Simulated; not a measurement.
# CrTeAu4: a trial structure relaxed, part 4 of 4

The task: take a trial cell of CrTeAu4 to zero force and stress.

DFT PBE, scalar-relativistic, plane waves, PAW. Earlier steps stand in the parts before.

## Step 6: Variant: ecutwfc 350 eV, mp_grid.shift [0.5, 0.5, 0.5], lower_state_search off

The input, input.yaml:

```yaml
crystal:
  lattice:
    - [3.9995043117, 0.0, 0.0]
    - [0.0, 3.9995043117, 0.0]
    - [0.0, 0.0, 8.2463816082]
  atoms:
    - { symbol: Cr, position: [0.5, 0.5, 0.0], spin: 3.88 }
    - { symbol: Te, position: [0.0, 0.0, 0.5] }
    - { symbol: Au, position: [0.5, 0.0, 0.2295679778] }
    - { symbol: Au, position: [0.5, 0.0, 0.7704320222] }
    - { symbol: Au, position: [0.0, 0.5, 0.7704320222] }
    - { symbol: Au, position: [0.0, 0.5, 0.2295679778] }
basis:
  ecutwfc: "350 eV"
kpoints:
  mp_grid: { grid: [10, 10, 6], shift: [0.5, 0.5, 0.5] }
hamiltonian:
  xc: pbe
scf:
  occupations: { method: gaussian, width: 0.1 }
  lower_state_search: "off"
output:
  forces: true
  eigenvalues: true
  stress: true
magnetization:
  spin_polarized: true
```

Run with:

```console
$ dft run input.yaml --threads 1 --pin off --max-ram 2560MiB --backend cpu --events-out ev --progress --plain --runs-dir out
```

What it wrote:

```text
Warning: basis.ecutwfc = 350 eV is below the records' recommended 420 eV, and the density's cutoff is lower with it unless basis.ecutrho_ratio is high enough to keep the records' density cutoff: compare with a run at a higher cutoff
Warning: RAYON_NUM_THREADS=1 ignored (pool sized by the plan → 1); use --threads N
Engine: dft, x86_64-unknown-linux-gnu
Pseudopotentials: kind: paw
Pseudopotential: Cr, paw, valence charge 14, recommended cutoff 420 eV (normal), Cr.paw
Pseudopotential: Te, paw, valence charge 16, recommended cutoff 420 eV (normal), Te.paw
Pseudopotential: Au, paw, valence charge 19, recommended cutoff 420 eV (normal), Au.paw
Functional definition: PBE
  parameter kappa = 0.804
  parameter beta = 0.06672455060314922
  exchange = pbe_x(kappa = kappa, mu = beta*pi^2/3)
  correlation = pbe_c(beta = beta)
Crystal: 6 atoms, lattice volume = 131.909 Å³
Basis set: ecut = 350 eV, 1945 PW (Γ), exchange–correlation on 50×50×108 points (8 copies of the dense FFT grid, shifted against one another)
Bands: 66, of which v1, the nominal top of the filled ones, is band 53 counted from 1 (52 counted from 0)
Symmetry: 16 space group operations
Space group: P4/mmm (ITA 123), of the structure as read, at distance tolerance 5.1e-5 Å
Magnetic group: BNS 123.339 (UNI 999), of the structure as read, at distance tolerance 5.1e-5 Å
k-points: 45 of 600
Non-local potential: Cr, projectors of the file, l = 0: 3, l = 1: 2, l = 2: 3, l = 3: 1
Non-local potential: Te, projectors of the file, l = 0: 2, l = 1: 2, l = 2: 2, l = 3: 2
Non-local potential: Au, projectors of the file, l = 0: 3, l = 1: 2, l = 2: 2, l = 3: 1
PAW form: soft (Blöchl's): semilocal exchange-correlation on the pseudo side does not see the compensation charge
PAW one-centre angular grid: Cr, 590 points (default); XC on 64 Gauss nodes
PAW one-centre angular grid: Te, 590 points (default); XC on 64 Gauss nodes
PAW one-centre angular grid: Au, 590 points (default); XC on 64 Gauss nodes
Initial density: superposition of atomic densities (chi_scale 0.1, normalization cell, long waves kept (reshape's long-wave potential 0.38 eV rms))
Starting moments: Σ|m| = 3.88 μB on 1 of 6 sites
Initial wavefunctions: pseudopotential atomic-orbital guess
Functional: x = pbe(κ = 0.804, μ = 0.2195149727645171), c = pbe(β = 0.06672455060314922)
SCF iter   1: F=—  HF=-62963.537803 eV  |F-HF|=—  |Δ(HF+E_count)|=         —  Δρ=1.39e-1 (↑8.19e-2 ↓1.39e-1)  dr2=1.59e2  dr2_m=1.22e0  M=2.440 μB ∫|m|=2.577 μB  β_m=0.30  ethr=3.10e-3  ⟨swp⟩=5.6  Hψ=19622  notcnv=0  defer=46
preconditioner: auto → Kerker (q_TF=auto, 2.631 Å⁻¹)  [metal: Δε(μ)=0.013 eV  Ē_g=7.706 eV  σ=0.100 eV  W_gap=0.07  n_scr=38 (ndim 8)  ℏωp=24.2 eV  f_vac=0.058  D(μ)=6.22/eV (n_scr^D=54)]
spin=Collinear: Kerker preconditioning applied to the charge; magnetization (m = ρ↑ − ρ↓) channel mixes plain (no charge-response kernel on spin).
SCF iter   2: F=—  HF=-62957.629766 eV  |F-HF|=—  |Δ(HF+E_count)|=    5.91e0  Δρ=1.27e-1 (↑1.27e-1 ↓3.69e-2)  dr2=3.58e1  dr2_m=2.80e0  M=2.116 μB ∫|m|=2.292 μB  β_m=0.30  ethr=3.10e-3  ⟨swp⟩=3.1  Hψ=12676  notcnv=0  defer=469
SCF iter   3: F=—  HF=-62955.077019 eV  |F-HF|=—  |Δ(HF+E_count)|=    2.55e0  Δρ=2.88e-2 (↑2.88e-2 ↓2.39e-2)  dr2=1.44e1  dr2_m=2.81e-1  M=4.228 μB ∫|m|=4.404 μB  β_m=0.30  ethr=3.10e-3  ⟨swp⟩=2.7  Hψ=12136  notcnv=0  defer=519
SCF iter   4: F=—  HF=-62953.864289 eV  |F-HF|=—  |Δ(HF+E_count)|=    1.21e0  Δρ=2.29e-2 (↑2.29e-2 ↓1.09e-2)  dr2=4.15e0  dr2_m=2.51e-1  M=4.248 μB ∫|m|=4.433 μB  β_m=0.30  ethr=3.10e-3  ⟨swp⟩=2.1  Hψ=8958  notcnv=0  defer=527
SCF iter   5: F=—  HF=-62953.602994 eV  |F-HF|=—  |Δ(HF+E_count)|=   2.61e-1  Δρ=9.31e-3 (↑7.66e-3 ↓9.31e-3)  dr2=4.77e-1  dr2_m=1.83e-2  M=3.982 μB ∫|m|=4.169 μB  β_m=0.30  ethr=3.10e-3  ⟨swp⟩=2.0  Hψ=6529  notcnv=0  defer=509
SCF iter   6: F=—  HF=-62953.538801 eV  |F-HF|=—  |Δ(HF+E_count)|=   6.42e-2  Δρ=6.33e-3 (↑4.73e-3 ↓6.33e-3)  dr2=1.09e-1  dr2_m=2.22e-2  M=3.986 μB ∫|m|=4.201 μB  β_m=0.30  ethr=4.50e-4  ⟨swp⟩=2.7  Hψ=10238  notcnv=0  defer=482
SCF iter   7: F=—  HF=-62953.563466 eV  |F-HF|=—  |Δ(HF+E_count)|=   2.47e-2  Δρ=1.21e-2 (↑1.21e-2 ↓3.82e-3)  dr2=2.83e-1  dr2_m=6.38e-2  M=4.119 μB ∫|m|=4.363 μB  β_m=0.30  ethr=1.03e-4  ⟨swp⟩=2.3  Hψ=8872  notcnv=0  defer=479
Mixer restart at iter 7: flushing history
spin-set hold released at iteration 7 (the charge has settled, or the pull on large starting moments outlasts its swing): the magnetisation degrees of freedom join the quasi-Newton model from the next iteration; the mixer history was flushed
SCF iter   8: F=—  HF=-62953.558140 eV  |F-HF|=—  |Δ(HF+E_count)|=   5.33e-3  Δρ=3.13e-3 (↑2.18e-3 ↓3.13e-3)  dr2=3.87e-2  dr2_m=2.93e-3  M=4.008 μB ∫|m|=4.245 μB  β_m=0.29  ethr=1.03e-4  ⟨swp⟩=2.0  Hψ=9008  notcnv=0  defer=484
SCF iter   9: F=—  HF=-62953.559035 eV  |F-HF|=—  |Δ(HF+E_count)|=   8.95e-4  Δρ=3.72e-3 (↑3.72e-3 ↓2.20e-3)  dr2=4.21e-2  dr2_m=8.80e-3  M=4.058 μB ∫|m|=4.307 μB  β_m=0.34  ethr=3.65e-5  ⟨swp⟩=2.0  Hψ=6056  notcnv=0  defer=484
SCF iter  10: F=—  HF=-62953.563100 eV  |F-HF|=—  |Δ(HF+E_count)|=   4.06e-3  Δρ=8.57e-4 (↑7.86e-4 ↓8.57e-4)  dr2=1.37e-2  dr2_m=2.19e-4  M=4.040 μB ∫|m|=4.303 μB  β_m=0.69  ethr=3.65e-5  ⟨swp⟩=1.3  Hψ=5551  notcnv=0  defer=484
SCF iter  11: F=—  HF=-62953.564865 eV  |F-HF|=—  |Δ(HF+E_count)|=   1.77e-3  Δρ=3.55e-4 (↑3.55e-4 ↓3.30e-4)  dr2=3.14e-3  dr2_m=3.50e-5  M=4.038 μB ∫|m|=4.315 μB  β_m=0.81  ethr=1.29e-5  ⟨swp⟩=2.0  Hψ=6957  notcnv=0  defer=484
SCF iter  12: F=—  HF=-62953.565447 eV  |F-HF|=—  |Δ(HF+E_count)|=   5.82e-4  Δρ=5.28e-4 (↑5.28e-4 ↓1.13e-4)  dr2=8.03e-4  dr2_m=7.18e-5  M=4.039 μB ∫|m|=4.320 μB  β_m=0.81  ethr=2.96e-6  ⟨swp⟩=2.0  Hψ=7845  notcnv=0  defer=484
SCF iter  13: F=—  HF=-62953.565465 eV  |F-HF|=—  |Δ(HF+E_count)|=   1.75e-5  Δρ=1.21e-4 (↑1.21e-4 ↓3.98e-5)  dr2=4.36e-5  dr2_m=3.44e-6  M=4.035 μB ∫|m|=4.314 μB  β_m=0.90  ethr=7.58e-7  ⟨swp⟩=1.6  Hψ=5550  notcnv=0  defer=484
SCF iter  14: F=—  HF=-62953.565469 eV  |F-HF|=—  |Δ(HF+E_count)|=   4.01e-6  Δρ=5.17e-5 (↑5.17e-5 ↓1.49e-5)  dr2=9.84e-6  dr2_m=7.01e-7  M=4.034 μB ∫|m|=4.312 μB  β_m=0.95  ethr=4.11e-8  ⟨swp⟩=1.9  Hψ=6751  notcnv=0  defer=487
SCF iter  15: F=—  HF=-62953.565471 eV  |F-HF|=—  |Δ(HF+E_count)|=   2.26e-6  Δρ=4.89e-5 (↑4.89e-5 ↓1.01e-5)  dr2=6.68e-6  dr2_m=5.55e-7  M=4.034 μB ∫|m|=4.312 μB  β_m=0.85  ethr=9.29e-9  ⟨swp⟩=2.0  Hψ=6820  notcnv=0  defer=487
SCF iter  16: F=—  HF=-62953.565471 eV  |F-HF|=—  |Δ(HF+E_count)|=   1.33e-7  Δρ=1.04e-5 (↑1.04e-5 ↓2.60e-6)  dr2=3.20e-7  dr2_m=3.07e-8  M=4.035 μB ∫|m|=4.312 μB  β_m=0.92  ethr=6.30e-9  ⟨swp⟩=2.0  Hψ=6863  notcnv=0  defer=487
SCF iter  17: F=-62953.565471 eV  HF=-62953.565471 eV  |F-HF|=1.09e-9  |Δ(HF+E_count)|=   3.40e-8  Δρ=2.45e-6 (↑2.45e-6 ↓1.30e-6)  dr2=3.28e-8  dr2_m=1.40e-9  M=4.035 μB ∫|m|=4.312 μB  ethr=9.43e-11  ⟨swp⟩=11.5  Hψ=22303  notcnv=0
SCF 1 converged in 17 iterations: F = -62953.565471 eV  dr2 = 3.28e-8
SCF converged after 17 iterations
Magnetization: 4.0345 μB (55.0173 up, 50.9827 down)
Absolute magnetization: 4.3202 μB (∫|ρ↑−ρ↓|, with the PAW one-centre terms)
Spin contamination: 0.2759 ħ² per cell (⟨S²⟩ above its minimum at these occupations)
Per-site moments (μB) at R_I (Å): [(3.5374571191186677, 1.1359006585684253), (-0.05238827899159033, 1.2355935177310107), (0.0559393988441688, 1.1359006585684253), (0.05593939884416881, 1.1359006585684255), (0.055939398844169, 1.1359006585684255), (0.0559393988441693, 1.1359006585684253)]
Free energy (F): -62953.565471 eV
Harris-Foulkes:  -62953.565471 eV  (|F-HF|=1.09e-9)
Internal energy: -62953.546710 eV  (E = F + TS)
E sigma→0 (E₀):  -62953.556090 eV
Entropy (-TS):   -0.018762 eV (-3.127 meV/atom)
Fermi energy:    13.905135 eV
--- Per-component energies (eV) ---
  E_band       = -1718.060107
  E_kinetic    = 2938.572813
  E_local      = -12185.164367  (includes V_loc(G=0)·N_el)
  E_nonlocal   = 67.068578
  E_hartree    = 5456.028500
  E_xc         = -1173.030388
  E_vxc        = -1378.934987  (∫ρ·V_xc dr)
  E_paw        = -44687.443646  (= ΣΔE_a)
  E_vpaw       = -2071.660563  (= ΣTr[D̂ρ^β])
  E_aug_tail   = 0.013361  (compensation charges beyond the density's cutoff)
  E_ewald      = -13369.591562
  E_smearing   = -0.018762  (= −TS)
  E_closure    = -0.000000  (closes the sum)
  Σ components = -62953.565471   (vs F -62953.565471, Δ=0.00e0)
--- Forces (eV/Å), atoms counted from 1 ---
  atom   1  Cr     0.00000000     0.00000000     0.00000000
  atom   2  Te    -0.00000000     0.00000000     0.00000000
  atom   3  Au     0.00000000     0.00000000    -0.01146244
  atom   4  Au     0.00000000     0.00000000     0.01146244
  atom   5  Au     0.00000000     0.00000000     0.01146244
  atom   6  Au     0.00000000     0.00000000    -0.01146244
  max |Σ_I F_I| component: 1.21e-17 eV/Å
--- Stress (GPa, compression-positive) ---
       -0.031856       0.000000       0.000000
        0.000000      -0.031856       0.000000
        0.000000       0.000000      -0.265501
  P = ⅓ Tr σ = -0.1097 GPa (-1.097 kbar)
--- Band table (eV; the first three rows and the last of 90) ---
  k-point 0 ↑: bands = ["-91.4716", "-91.4716", "-91.4610", "-91.4610", "-58.4912", "-42.9838", "-42.9836", "-42.9800", "-42.9797", "-42.8988", "-42.8977", "-42.8742", "-42.8726", "-42.8516", "-42.8515", "-42.8478", "-42.8477", "-29.8644", "-29.8643", "-29.8606", "-23.4627", "-23.4248", "-23.4248", "-23.3173", "-23.3126", "1.8082", "6.3484", "6.9030", "7.9267", "8.0494", "8.1208", "8.2428", "8.8114", "8.8758", "8.9881", "9.1119", "9.1514", "9.7741", "9.7753", "10.6517", "10.6804", "10.7299", "10.7627", "10.8761", "11.5230", "11.5685", "12.4250", "12.4625", "13.1070", "13.1379", "13.2593", "13.3360", "13.3763", "13.5919", "13.6634", "14.0029", "15.8496", "17.8440", "18.1578", "18.2005", "18.7801", "19.0349", "20.1910", "20.6230", "20.8792", "21.3300"]
  k-point 1 ↑: bands = ["-91.4716", "-91.4716", "-91.4610", "-91.4610", "-58.4911", "-42.9838", "-42.9836", "-42.9800", "-42.9797", "-42.8988", "-42.8977", "-42.8741", "-42.8726", "-42.8516", "-42.8515", "-42.8478", "-42.8477", "-29.8643", "-29.8643", "-29.8606", "-23.4627", "-23.4248", "-23.4248", "-23.3173", "-23.3126", "1.8158", "6.1286", "7.1608", "7.8343", "8.0515", "8.1186", "8.2813", "8.8034", "8.8535", "8.9128", "9.1504", "9.1979", "9.8316", "10.1216", "10.5658", "10.5865", "10.7833", "10.8045", "10.8089", "11.5274", "11.5684", "12.3996", "12.4744", "12.6893", "13.0176", "13.1456", "13.2219", "13.2223", "13.6019", "14.0135", "14.0635", "16.6959", "17.2726", "17.4999", "18.1074", "19.5141", "19.5564", "19.9586", "20.4221", "21.1547", "21.7897"]
  k-point 2 ↑: bands = ["-91.4717", "-91.4716", "-91.4610", "-91.4610", "-58.4912", "-42.9838", "-42.9836", "-42.9800", "-42.9797", "-42.8987", "-42.8978", "-42.8740", "-42.8727", "-42.8516", "-42.8515", "-42.8478", "-42.8477", "-29.8644", "-29.8643", "-29.8606", "-23.4627", "-23.4248", "-23.4248", "-23.3174", "-23.3126", "1.8234", "5.9831", "7.3841", "7.7098", "8.0535", "8.1163", "8.3112", "8.7980", "8.8355", "8.8577", "9.1886", "9.2416", "9.9026", "10.4781", "10.4987", "10.5348", "10.6933", "10.8242", "11.0770", "11.5307", "11.5683", "11.8111", "12.3804", "12.4807", "12.9126", "13.0876", "13.2137", "13.2301", "13.5712", "14.2917", "14.3392", "16.8558", "17.0178", "17.5040", "18.0981", "19.1873", "20.1063", "20.2362", "20.3435", "21.4747", "22.1977"]
  k-point 44 ↓: bands = ["-91.4301", "-91.4301", "-91.4299", "-91.4298", "-54.8354", "-42.9651", "-42.9646", "-42.9310", "-42.9309", "-42.8523", "-42.8517", "-42.8508", "-42.8501", "-42.8109", "-42.8108", "-42.7774", "-42.7774", "-26.3002", "-26.2381", "-26.2381", "-23.4627", "-23.4309", "-23.4309", "-23.3340", "-23.3312", "2.6774", "7.9131", "7.9370", "8.0158", "8.2265", "8.3142", "8.6577", "8.9565", "9.1742", "9.1747", "9.9455", "9.9586", "10.0015", "10.2581", "10.2859", "10.3592", "10.4405", "10.8514", "11.0191", "11.0490", "11.1001", "11.3669", "12.3529", "12.6128", "12.9450", "13.8418", "14.5995", "14.7611", "14.9515", "15.0643", "15.9376", "16.5765", "16.7084", "16.9893", "17.2193", "17.3653", "18.8785", "18.9339", "19.4685", "20.1485", "23.2901"]
```

It took 15 s on 1 thread of AMD EPYC 9R45 (Zen 5), shared host; peak memory 0.73 GiB.

| run | ending | energy change | pressure (GPa) | gap (eV) | abs. moment (μB) | force (eV/Å) | cycles | time |
| --- | --- | --- | --- | --- | --- | --- | --- | --- |
| step 5 | converged | 0 | 0.0 | 0.00 | 4.35 | 0.00 | - | 2.4 min |
| variant | converged | +6.1 meV/atom | -0.1 | 0.00 | 4.32 | 0.01 | 17 | 15 s |

Changing the cutoff, k-point mesh and search for lower states moves the energy by +6.1 meV/atom. The log warns that the cutoff is under what these potentials recommend, so the shift holds truncation error.

## Step 7: Summary of results

What follows sums up all 4 parts. Changes of volume or cell count from the first structure of part 1.

| quantity | value |
| --- | --- |
| symmetry at the end (tolerance 0.05 Å) | space group P4/mmm (No. 123) |
| conventional cell | a = 4.000 Å, b = 4.000 Å, c = 8.246 Å, α = 90.00°, β = 90.00°, γ = 90.00° |
| volume | 21.98 Å³/atom |
| energy over the elements | +0.24 eV/atom |
| gap on the mesh | none (metal) |
| total moment | 4.01 μB/cell |

In words: The space group P4/mmm (No. 123) is kept, and the volume per atom grows by 10.5 % from the first guess. The formation energy is positive, so the separate elements lie lower. No finished test with a distortion of lower symmetry is shown, so the end may be a saddle point. The runs treat Au, Te without spin-orbit coupling. Other magnetic orders were not searched.
